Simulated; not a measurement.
A first try at the interaction energy of a dimer with the counterpoise correction of BH3S, SMILES BS, using the Python package of the program (0.2.0).

`dimer_bh3s.py`
```python
from dataclasses import dataclass
import logging
import sys

import dft as az

logging.basicConfig(stream=sys.stdout, format='%(levelname)s %(message)s')
log = logging.getLogger('bh3s')
log.setLevel(logging.INFO)


@dataclass(frozen=True)
class RunConfig:
    basis: str = 'def2-SVPD'
    functional: str = 'hf'
    filling: str = 'fermi_dirac'
    sigma: float = 0.1


settings = RunConfig()

FIRST = [
    ('B', (-0.3426, -0.502, -0.0063)),
    ('S', (0.315, 1.1329, -0.7251)),
    ('H', (-1.3493, -0.4157, 0.7007)),
    ('H', (0.1657, -1.4856, -0.3078)),
    ('H', (1.2111, 1.2702, 0.3387)),
]
SECOND = [
    ('B', (-1.6343, 2.4903, 1.627)),
    ('S', (-3.3156, 2.7739, 0.7814)),
    ('H', (-1.6596, 1.8461, 2.6782)),
    ('H', (-0.6808, 2.8571, 1.1044)),
    ('H', (-3.4503, 4.016, 1.408)),
]

def energy(atoms, ghosts=()):
    molecule = az.Crystal.molecule()
    for symbol, xyz in atoms:
        molecule = molecule.atom(symbol, xyz)
    calc = (
        molecule.calculation()
        .basis(gaussian=settings.basis)
        .functional(settings.functional)
        .occupations(settings.filling, width=settings.sigma)
    )
    deck = calc.input()
    if ghosts:
        deck = deck.set(az.key.basis.gaussian.ghost_atoms, [{'symbol': s, 'position_ang': list(xyz)} for s, xyz in ghosts])
    return az.Session.from_dict(deck).plan().execute().report['free_energy_ev']

both = energy(FIRST + SECOND)
alone = energy(FIRST) + energy(SECOND)
ghosted = energy(FIRST, SECOND) + energy(SECOND, FIRST)
log.info(f'dimer {both:.6f} eV')
log.info(f'interaction, uncorrected   {23.060548 * (both - alone):8.3f} kcal/mol')
log.info(f'interaction, counterpoise  {23.060548 * (both - ghosted):8.3f} kcal/mol')
log.info(f'basis-set superposition    {23.060548 * (alone - ghosted):8.3f} kcal/mol')
```

```console
$ python dimer_bh3s.py
Traceback (most recent call last):
  File "dimer_bh3s.py", line 52, in <module>
    both = energy(FIRST + SECOND)
  File "dimer_bh3s.py", line 50, in energy
    return az.Session.from_dict(deck).plan().execute().report['free_energy_ev']
           ~~~~~~~~~~~~~~~~~~~~^^^^^^
dft.RefusalError: invalid value for `basis.gaussian`: such a run doesn't read scf.occupations; remove what it names
$ echo $?
1
```

What is wrong, and how is it mended?

The fault: in this program a Gaussian-basis run takes no smearing. Mended:

```diff
--- before
+++ after
@@ -15,4 +15,2 @@
     functional: str = 'hf'
-    filling: str = 'fermi_dirac'
-    sigma: float = 0.1
 
@@ -44,3 +42,2 @@
         .functional(settings.functional)
-        .occupations(settings.filling, width=settings.sigma)
     )
```

The mended script runs so:

```console
$ python dimer_bh3s.py
INFO dimer -23064.419568 eV
INFO interaction, uncorrected      3.319 kcal/mol
INFO interaction, counterpoise     3.851 kcal/mol
INFO basis-set superposition       0.532 kcal/mol
```

Caveats:
- Total energies depend on the basis set; only differences at equal settings carry meaning.
- The dimer is a generated trial pose of unrelaxed monomers, not a minimum, so the figure is no binding energy, and the basis set is small.
- Hartree-Fock leaves correlation out, so bond, atomisation and ionisation energies come out well too low.
- This level lacks the dispersion part of the attraction (electrostatics and induction are there), which can decide the sign where the interaction is weak.
- The whole script took 3.2 s on 1 thread of Arm Neoverse V2, on a shared host, peak memory 0.31 GiB.
